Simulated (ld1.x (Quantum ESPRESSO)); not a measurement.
# V: generating and testing a TM potential

Task: generate the file, and judge it by its errors in other configurations, its logarithmic derivatives, its ghosts and its cutoff.

The numbers are computed with ld1.x (Quantum ESPRESSO) 7.5 (PBE, scalar-relativistic, spin-unpolarised reference atom).

**1. The design**

The settings as typed:

```json
{
  "element": "vanadium (V, Z = 23)",
  "type": "norm-conserving Troullier–Martins (Kleinman–Bylander form)",
  "frozen core": "[Ar]",
  "valence charge": "5",
  "reference configuration": "3d3 4s2 4p0",
  "partial waves": "4s (bound): rc 2.10 bohr; 4p (bound, empty): rc 3.30 bohr; 3d (bound): rc 1.10 bohr",
  "local potential": "the d channel",
  "core correction": "Bessel-smoothed model core, default radius (core density twice the valence density)"
}
```

The outer shells as boxes (Hund's rule for the drawing; the calculation is spin-unpolarised):

```
[Ar] core
3d [↑ ][↑ ][↑ ][  ][  ]
4s [↑↓]
4p [  ][  ][  ]
```

**2. The generation run**

V.in reads:

```
 &input
   title='V', zed=23., rel=1, dft='PBE', iswitch=3,
   config='[Ar] 3d3 4s2 4p0',
   nld=3, rlderiv=3.60, eminld=-2.0, emaxld=5.0, deld=0.02
 /
 &inputp
   pseudotype=2, tm=.true., lloc=2,
   nlcc=.true., new_core_ps=.true.,
   file_pseudopw='V.UPF', file_wfcaegen='ae.wfc', file_wfcncgen='nc.wfc', file_beta='beta', file_chi='chi'
 /
3
4S  1  0   2.00   0.00  2.10  2.10  0.0
4P  2  1   0.00   0.00  3.30  3.30  0.0
3D  3  2   3.00   0.00  1.10  1.10  0.0
 &test
   configts(1)='3d3 4s2 4p0'
 /
```

On the command line:

```console
$ ld1.x < V.in > V.out
```

Output in V.out (without the banner and most projector matrices):

```text
     Program LD1 v.7.5
     --------------------------- All-electron run ----------------------------

     V
     scalar relativistic calculation

     atomic number is 23.00
     dft =PBE   lsd =0 sic =0 latt =0  beta=0.20 tr2=1.0E-14
     Exchange-correlation= PBE
                           (   1   4   3   4   0   0   0)
     mesh =1181 r(mesh) = 100.93793 a.u. xmin = -7.00 dx = 0.01250
     1 Ry =  13.60569312 eV, c = 137.03599908

     n l     nl                  e(Ry)          e(Ha)          e(eV)
     1 0     1S 1( 2.00)      -394.2962      -197.1481     -5364.6728
     2 0     2S 1( 2.00)       -44.2933       -22.1466      -602.6404
     2 1     2P 1( 6.00)       -36.9815       -18.4907      -503.1587
     3 0     3S 1( 2.00)        -5.1622        -2.5811       -70.2352
     3 1     3P 1( 6.00)        -3.2370        -1.6185       -44.0412
     3 2     3D 1( 3.00)        -0.3796        -0.1898        -5.1645
     4 0     4S 1( 2.00)        -0.3456        -0.1728        -4.7020
     4 1     4P 1( 0.00)        -0.1061        -0.0531        -1.4439

     final scf error:  5.2E-15 reached in  29 iterations

     Etot =   -1898.012815 Ry,    -949.006408 Ha,  -25823.779905 eV

     Ekin =    1915.596250 Ry,     957.798125 Ha,   26063.014723 eV
     Encl =   -4517.437358 Ry,   -2258.718679 Ha,  -61462.866401 eV
     Eh   =     794.052679 Ry,     397.026339 Ha,   10803.637071 eV
     Exc  =     -90.224385 Ry,     -45.112193 Ha,   -1227.565299 eV

     normalization and overlap integrals

     s(1S/1S) =  1.000000  <r> =   0.0664  <r2> =    0.0059  r(max) =   0.0435
     s(2S/2S) =  1.000000  <r> =   0.3082  <r2> =    0.1123  r(max) =   0.2565
     s(2P/2P) =  1.000000  <r> =   0.2741  <r2> =    0.0926  r(max) =   0.2074
     s(3S/3S) =  1.000000  <r> =   0.9484  <r2> =    1.0380  r(max) =   0.8204
     s(3P/3P) =  1.000000  <r> =   1.0166  <r2> =    1.2187  r(max) =   0.8411
     s(3D/3D) =  1.000000  <r> =   1.4490  <r2> =    2.8547  r(max) =   0.8954
     s(4S/4S) =  1.000000  <r> =   3.3503  <r2> =   12.9900  r(max) =   2.7580
     s(4P/4P) =  1.000000  <r> =   4.7239  <r2> =   26.4989  r(max) =   3.6310

     ------------------------ End of All-electron run ------------------------

     --------------------- Generating NC pseudopotential ---------------------

      Generating local pot.: lloc=2, matching radius rcloc =   1.1000

      Computing core charge for nlcc:

       r > 1.49 : true rho core
      Core charge pseudized with two Bessel functions
      Integrated core pseudo-charge :   8.85

      Wfc   4S  rcut= 2.095  Using Troullier-Martins method

      Wfc   4P  rcut= 3.285  Using Troullier-Martins method

     ------------------- End of pseudopotential generation -------------------

     [... the all-electron block is printed once more ...]


     Computing logarithmic derivative in   3.60844
     Computing logarithmic derivative in   3.60844
     Computing the partial wave expansion
     R is outside the sphere for l=    0 j= 0.00
     R is outside the sphere for l=    1 j= 0.00
       no projector for channel:   2

     ---------------------- Testing the pseudopotential ----------------------

     V
     scalar relativistic calculation

     atomic number is 23.00   valence charge is  5.00
     dft =PBE   lsd =0 sic =0 latt =0  beta=0.20 tr2=1.0E-14
     mesh =1181 r(mesh) = 100.93793 xmin = -7.00 dx = 0.01250

     n l     nl             e AE (Ry)        e PS (Ry)    De AE-PS (Ry)
     3 2     3D   1( 3.00)       -0.37958       -0.37956       -0.00002
     1 0     4S   1( 2.00)       -0.34559       -0.34559       -0.00000
     2 1     4P   1( 0.00)       -0.10613       -0.10613        0.00000

     eps = 4.1E-15  iter = 22

     Etot =   -1898.012815 Ry,    -949.006408 Ha,  -25823.779905 eV
     Etotps =   -25.777932 Ry,     -12.888966 Ha,    -350.726630 eV

     Ekin =      25.685334 Ry,      12.842667 Ha,     349.466771 eV
     Encl =     -44.491578 Ry,     -22.245789 Ha,    -605.338756 eV
     Ehrt =      10.934741 Ry,       5.467371 Ha,     148.774735 eV
     Ecxc =     -18.754715 Ry,      -9.377358 Ha,    -255.170898 eV
     (Ecc =     -13.407780 Ry,      -6.703890 Ha,    -182.422138 eV)
     Epseu=       0.848286 Ry,       0.424143 Ha,      11.541518 eV

     ---------------------- End of pseudopotential test ----------------------
```

Wall time 2.1 s (1 thread of Neoverse-V1, shared host). (Generation and the later configuration tests together.)

All-electron and pseudo partial waves u(r) = r·R(r), from the program's wave files:

```csv
r (bohr),4s AE,4s PS
0.165,0.1394,0.0283
0.330,0.0543,0.0563
0.495,-0.1596,0.0834
0.660,-0.2600,0.1096
0.825,-0.2374,0.1359
0.990,-0.1405,0.1639
1.155,-0.0131,0.1967
1.320,0.1173,0.2380
1.485,0.2363,0.2908
1.650,0.3379,0.3544
1.815,0.4203,0.4227
1.980,0.4844,0.4845
2.145,0.5321,0.5321
2.310,0.5655,0.5655
2.475,0.5865,0.5865
2.640,0.5972,0.5972
2.805,0.5991,0.5991
2.970,0.5938,0.5938
3.135,0.5826,0.5826
3.300,0.5667,0.5667
3.465,0.5473,0.5473
3.630,0.5253,0.5253
3.795,0.5013,0.5013
3.960,0.4762,0.4762
4.125,0.4505,0.4505
4.290,0.4247,0.4247
```

**3. Testing the new file in other configurations**

V.test.in reads:

```
 &input
   title='V', zed=23., rel=1, dft='PBE', iswitch=2,
   config='[Ar] 3d3 4s2 4p0'
 /
 &test
   file_pseudo='V.UPF', nconf=8,
   configts(1)='3d3 4s2 4p0',
   configts(2)='3d3 4s1 4p0',
   configts(3)='3d3 4s0 4p0',
   configts(4)='3d2 4s0 4p0',
   configts(5)='3d1 4s0 4p0',
   configts(6)='3d3 4s1 4p1',
   configts(7)='3d3 4s0 4p2',
   configts(8)='3d4 4s0 4p0'
 /
```

On the command line:

```console
$ ld1.x < V.test.in > V.test.out
```

V.test.out, the pseudopotential blocks, each with the warnings that came before it:

```text
     ---------------------- Testing the pseudopotential ----------------------

     V
     scalar relativistic calculation

     atomic number is 23.00   valence charge is  5.00
     dft =PBE   lsd =0 sic =0 latt =0  beta=0.20 tr2=1.0E-14
     mesh =1181 r(mesh) = 100.93793 xmin = -7.00 dx = 0.01250

     n l     nl             e AE (Ry)        e PS (Ry)    De AE-PS (Ry)
     3 2     3D   1( 3.00)       -0.37958       -0.37956       -0.00002
     1 0     4S   1( 2.00)       -0.34559       -0.34559       -0.00000
     2 1     4P   1( 0.00)       -0.10613       -0.10613        0.00000

     eps = 4.9E-15  iter = 22

     Etot =   -1898.012815 Ry,    -949.006408 Ha,  -25823.779905 eV
     Etotps =   -25.777932 Ry,     -12.888966 Ha,    -350.726630 eV

     Ekin =      25.685334 Ry,      12.842667 Ha,     349.466770 eV
     Encl =     -44.491578 Ry,     -22.245789 Ha,    -605.338756 eV
     Ehrt =      10.934741 Ry,       5.467371 Ha,     148.774735 eV
     Ecxc =     -18.754715 Ry,      -9.377358 Ha,    -255.170898 eV
     (Ecc =     -13.407780 Ry,      -6.703890 Ha,    -182.422138 eV)
     Epseu=       0.848286 Ry,       0.424143 Ha,      11.541518 eV

     ---------------------- End of pseudopotential test ----------------------

     ---------------------- Testing the pseudopotential ----------------------

     V
     [...]
     n l     nl             e AE (Ry)        e PS (Ry)    De AE-PS (Ry)
     3 2     3D   1( 3.00)       -0.92848       -0.92229       -0.00619  !
     1 0     4S   1( 1.00)       -0.80115       -0.80182        0.00066
     2 1     4P   1( 0.00)       -0.50232       -0.50305        0.00073

     eps = 5.3E-15  iter = 18

     Etot =   -1897.444328 Ry,    -948.722164 Ha,  -25816.045246 eV
     Etotps =   -25.209184 Ry,     -12.604592 Ha,    -342.988419 eV
     dEtot_ae =       0.568487 Ry
     dEtot_ps =       0.568748 Ry,   Delta E=      -0.000261 Ry

     [...]
     ---------------------- End of pseudopotential test ----------------------

     Warning: n=2, l=1 expected 0 nodes, found 1
     ---------------------- Testing the pseudopotential ----------------------

     V
     [...]
     n l     nl             e AE (Ry)        e PS (Ry)    De AE-PS (Ry)
     3 2     3D   1( 3.00)       -1.56677       -1.55985       -0.00693  !
     1 0     4S   1( 0.00)       -1.30829       -1.31438        0.00609  !
     2 1     4P   1( 0.00)       -0.95286       -0.95286        0.00000

     eps = 1.5E-15  iter = 10

     Etot =   -1896.393595 Ry,    -948.196797 Ha,  -25801.749288 eV
     Etotps =   -24.155832 Ry,     -12.077916 Ha,    -328.656842 eV
     dEtot_ae =       1.619221 Ry
     dEtot_ps =       1.622100 Ry,   Delta E=      -0.002879 Ry

     [...]
     ---------------------- End of pseudopotential test ----------------------

     Warning: n=1, l=0 expected 0 nodes, found 1
     ---------------------- Testing the pseudopotential ----------------------

     V
     [...]
     n l     nl             e AE (Ry)        e PS (Ry)    De AE-PS (Ry)
     3 2     3D   1( 2.00)       -2.71620       -2.78275        0.06656  !
     1 0     4S   1( 0.00)       -2.04038       -2.04038        0.00000
     2 1     4P   1( 0.00)       -1.60409       -1.60409        0.00000

     eps = 3.5E-15  iter = 10

     Etot =   -1894.269646 Ry,    -947.134823 Ha,  -25772.851498 eV
     Etotps =   -22.008161 Ry,     -11.004081 Ha,    -299.436290 eV
     dEtot_ae =       3.743169 Ry
     dEtot_ps =       3.769770 Ry,   Delta E=      -0.026602 Ry

     [...]
     ---------------------- End of pseudopotential test ----------------------

     ---------------------- Testing the pseudopotential ----------------------

     V
     [...]
     n l     nl             e AE (Ry)        e PS (Ry)    De AE-PS (Ry)
     3 2     3D   1( 1.00)       -4.05592       -4.26476        0.20884  !
     1 0     4S   1( 0.00)       -2.86898       -2.86898        0.00000
     2 1     4P   1( 0.00)       -2.35984       -2.35984        0.00000

     eps = 5.4E-17  iter =  7

     Etot =   -1890.898022 Ry,    -945.449011 Ha,  -25726.978210 eV
     Etotps =   -18.503959 Ry,      -9.251979 Ha,    -251.759186 eV
     dEtot_ae =       7.114793 Ry
     dEtot_ps =       7.273973 Ry,   Delta E=      -0.159180 Ry

     [...]
     ---------------------- End of pseudopotential test ----------------------

     ---------------------- Testing the pseudopotential ----------------------

     V
     [...]
     n l     nl             e AE (Ry)        e PS (Ry)    De AE-PS (Ry)
     3 2     3D   1( 3.00)       -0.47760       -0.47708       -0.00052
     1 0     4S   1( 1.00)       -0.40662       -0.40668        0.00005
     2 1     4P   1( 1.00)       -0.15422       -0.15409       -0.00013

     eps = 1.1E-15  iter = 18

     Etot =   -1897.766798 Ry,    -948.883399 Ha,  -25820.432679 eV
     Etotps =   -25.531822 Ry,     -12.765911 Ha,    -347.378133 eV
     dEtot_ae =       0.246017 Ry
     dEtot_ps =       0.246110 Ry,   Delta E=      -0.000093 Ry

     [...]
     ---------------------- End of pseudopotential test ----------------------

     ---------------------- Testing the pseudopotential ----------------------

     V
     [...]
     n l     nl             e AE (Ry)        e PS (Ry)    De AE-PS (Ry)
     3 2     3D   1( 3.00)       -0.56504       -0.56582        0.00078
     1 0     4S   1( 0.00)       -0.45707       -0.45749        0.00042
     2 1     4P   1( 2.00)       -0.19417       -0.19396       -0.00020

     eps = 9.4E-15  iter = 14

     Etot =   -1897.509003 Ry,    -948.754502 Ha,  -25816.925197 eV
     Etotps =   -25.273636 Ry,     -12.636818 Ha,    -343.865329 eV
     dEtot_ae =       0.503812 Ry
     dEtot_ps =       0.504296 Ry,   Delta E=      -0.000485 Ry

     [...]
     ---------------------- End of pseudopotential test ----------------------

     ---------------------- Testing the pseudopotential ----------------------

     V
     [...]
     n l     nl             e AE (Ry)        e PS (Ry)    De AE-PS (Ry)
     3 2     3D   1( 4.00)       -0.66059       -0.64615       -0.01443  !
     1 0     4S   1( 0.00)       -0.69797       -0.70837        0.01040  !
     2 1     4P   1( 0.00)       -0.42853       -0.43844        0.00991  !

     eps = 6.4E-15  iter = 11

     Etot =   -1897.483868 Ry,    -948.741934 Ha,  -25816.583212 eV
     Etotps =   -25.230953 Ry,     -12.615477 Ha,    -343.284607 eV
     dEtot_ae =       0.528947 Ry
     dEtot_ps =       0.546979 Ry,   Delta E=      -0.018031 Ry

     [...]
     ---------------------- End of pseudopotential test ----------------------
```

Excitation and ionisation energies from 3d3 4s2 4p0, with the error of the potential. A star marks tests that logged a warning. The frozen-core shift comes from a second all-electron run, not shown, with the core orbitals held at their reference shape; it is that run's ΔE less the relaxed one.

| valence configuration | charge | ΔE all-electron (eV) | error AE − PS (meV) | frozen-core shift (meV) |
| --- | --- | --- | --- | --- |
| 3d3 4s1 4p0 | +1 | 7.735 | -3.6 | +2.1 |
| 3d3 4s0 4p0 * | +2 | 22.031 | -39 | +11 |
| 3d2 4s0 4p0 * | +3 | 50.928 | -362 | +516 |
| 3d1 4s0 4p0 | +4 | 96.802 | -2166 | +2661 |
| 3d3 4s1 4p1 | 0 | 3.347 | -1.3 | +0.8 |
| 3d3 4s0 4p2 | 0 | 6.855 | -6.6 | +3.0 |
| 3d4 4s0 4p0 | +1 | 7.197 | -245 | +138 |

**4. Logarithmic derivatives**

Taken from the files of the generation run. The phase is arctan(r·u′/u) with u = r·R, unwrapped, with energies in Ry. A pole is an energy at which the radial function vanishes at the test radius. The pseudo phase is shifted by a multiple of π to meet the all-electron one at the reference energy. Levels narrower than the energy grid can be missing from the poles. The last column is the largest difference on the grid between −1 and +1 Ry.

| channel | radius (bohr) | reference (Ry) | poles AE | poles PS | window around the reference with phases within 0.05 rad (Ry) | largest difference near zero (rad) |
| --- | --- | --- | --- | --- | --- | --- |
| s | 3.61 | -0.35 | 0.32, 4.30 | 0.27, 1.12 | below 0.5 | 1.725 |
| p | 3.61 | -0.11 | 0.93, 4.98 | 0.87, 3.47 | below 1.4 | 0.016 |
| d | 3.61 | -0.38 | -0.33, 2.04 | -0.33, 2.05 | below 3.6 | 0.006 |

Phases (rad) along the scan:

```csv
E (Ry),s AE,s PS,d AE,d PS
-2.00,1.338,1.338,1.376,1.376
-1.52,1.282,1.281,1.347,1.347
-1.04,1.151,1.149,1.296,1.296
-0.56,0.418,0.414,1.106,1.106
-0.08,-1.341,-1.345,-1.873,-1.873
0.40,-1.598,-1.625,-2.255,-2.253
0.88,-1.722,-3.447,-3.836,-3.830
1.36,-1.881,-4.817,-4.503,-4.501
1.84,-2.400,-4.984,-4.670,-4.668
2.32,-4.062,-5.443,-4.763,-4.761
2.80,-4.479,-7.129,-4.856,-4.852
3.28,-4.602,-7.598,-5.029,-5.015
3.76,-4.665,-7.727,-5.991,-5.846
4.24,-4.708,-7.790,-7.480,-7.446
4.72,-4.744,-7.832,-7.699,-7.688
```

**5. Cutoff and ghost test in a Bessel basis**

A separate test, outside the generator: the pseudo-atom's Hamiltonian at the reference potential is diagonalised in spherical Bessel functions j_l(qr) that vanish at 20 bohr, with q² up to the cutoff.

All-electron valence levels (Ry): 4s -0.3456, 4p -0.1061, 3d -0.3796. The lowest levels of each channel (Ry) by cutoff; the last column sums, over occupied levels, occupation times the distance from the level at 400 Ry. A positive value at high cutoff is not a bound level.

```csv
cutoff (Ry),s #1,s #2,p #1,p #2,d #1,f #1,Σ f·Δε (mRy)
8,-3.9113,-0.3308,-0.1061,0.0445,0.0425,0.1064,1295.7
15,-10.4431,-0.3438,-0.7696,-0.1061,0.0386,0.1064,1257.9
21,-14.4064,-0.3450,-2.4631,-0.1061,0.0327,0.1064,1237.9
35,-18.0054,-0.3454,-6.0278,-0.1061,0.0035,0.1064,1149.6
45,-19.3529,-0.3455,-7.5519,-0.1061,-0.0470,0.1064,997.9
60,-20.4337,-0.3456,-8.7927,-0.1061,-0.1606,0.1064,656.9
80,-20.8220,-0.3456,-9.6148,-0.1061,-0.2748,0.1064,314.4
110,-20.9365,-0.3456,-9.9011,-0.1061,-0.3611,0.1064,55.4
140,-20.9425,-0.3456,-9.9312,-0.1061,-0.3781,0.1064,4.3
160,-20.9430,-0.3456,-9.9327,-0.1061,-0.3793,0.1064,0.7
200,-20.9450,-0.3456,-9.9331,-0.1061,-0.3795,0.1064,0.3
400,-20.9462,-0.3456,-9.9342,-0.1061,-0.3796,0.1064,0.0
```

The sum stays within 10 mRy from 140 Ry and within 1 mRy from 160 Ry. The sum leaves out empty levels, which can need more. Ghost test: ghost states, bound below the all-electron valence or empty levels of the same l: s at -285.0 eV, p at -135.2 eV.

**6. Results**

```
                                                quantity                             value
               cutoffs for 10 and 1 mRy, occupied levels                 140 Ry and 160 Ry
                                            bound ghosts  s at -284.99 eV, p at -135.16 eV
                            largest test error (AE − PS)        -2166 meV, for 3d1 4s0 4p0
largest phase difference near zero energy, channels read                         1.725 rad
```

A bound ghost (s, p) makes it unfit for use: electrons can fall into a state that the atom doesn't have. The worst unpolarised test, 3d1 4s0 4p0, is off by 2166 meV on 96.8 eV; by total energies transferability rates as poor. That test lies far up in energy; among those under 40 eV, nearer to bonding, the largest error is 245 meV. Freezing the core accounts for most of it. It counts as very hard, with 140 Ry needed at the looser tolerance. The slowest occupied level is 3d: taken alone it needs 160 Ry to come within 1 mRy, against 18 Ry for 4s. Of the channels read, s scatters worst near zero energy, by up to 1.73 rad. In the s channel the atom's pole at 4.30 Ry sits lower, at 1.12 Ry, in the pseudo curve. These are tests on the free atom; a crystal test is still owed.
